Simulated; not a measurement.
# CHGe: the cost of one run

Program: an electronic-structure code. Level of theory: the levels named in each step. These are calculated values, not measurements.

## 1. The starting structure

Bond lengths: C1–Ge2 1.771 Å, C1–H3 1.073 Å. Angles: Ge2–C1–H3 180.0°.

Structure file:

```xyz
3

C     0.0000    0.0000   -0.2328
Ge    0.0000    0.0000    1.5386
H     0.0000    0.0000   -1.3058
```

## 2. A rough first relaxation, PBE-D4/def2-SVP

This run stands in another session on the same molecule. It ended at:

```xyz
3

C     0.0000    0.0000   -0.2296
Ge    0.0000    0.0000    1.5600
H     0.0000    0.0000   -1.3305
```

## 3. Relaxation, PBE0-D4/def2-TZVPP

This run stands in another session on the same molecule. It ended at:

```xyz
3

C     0.0000    0.0000   -0.2281
Ge    0.0000    0.0000    1.5376
H     0.0000    0.0000   -1.3095
```

## 4. Relaxation, CCSD(T)/cc-pV(T+d)Z

Contents of input.yaml:

```yaml
crystal:
  periodic: [false, false, false]
  atoms:
    - { symbol: C, position_ang: [0.0, 0.0, -0.22813727] }
    - { symbol: Ge, position_ang: [0.0, 0.0, 1.53763626] }
    - { symbol: H, position_ang: [0.0, 0.0, -1.30949899] }
magnetization:
  spin_polarized: true
  initial_magnetization: 1
basis:
  gaussian: { orbitals: "cc-pV(T+d)Z.json" }
correlation:
  method: ccsd_t
scf:
  omitted_lower_state_checks: [cluster_reference]
relax:
  f_tol: 0.002
  max_steps: 40
```

Run with:

```console
$ dft run input.yaml --threads 4 --pin off --max-ram 10240MiB --backend cpu --events-out ev --progress --plain --runs-dir out
```

Q: Estimate wall time and peak memory on 4 threads of Arm Neoverse N1, shared host.

About 2.4 min, with a peak of 0.7 GiB.
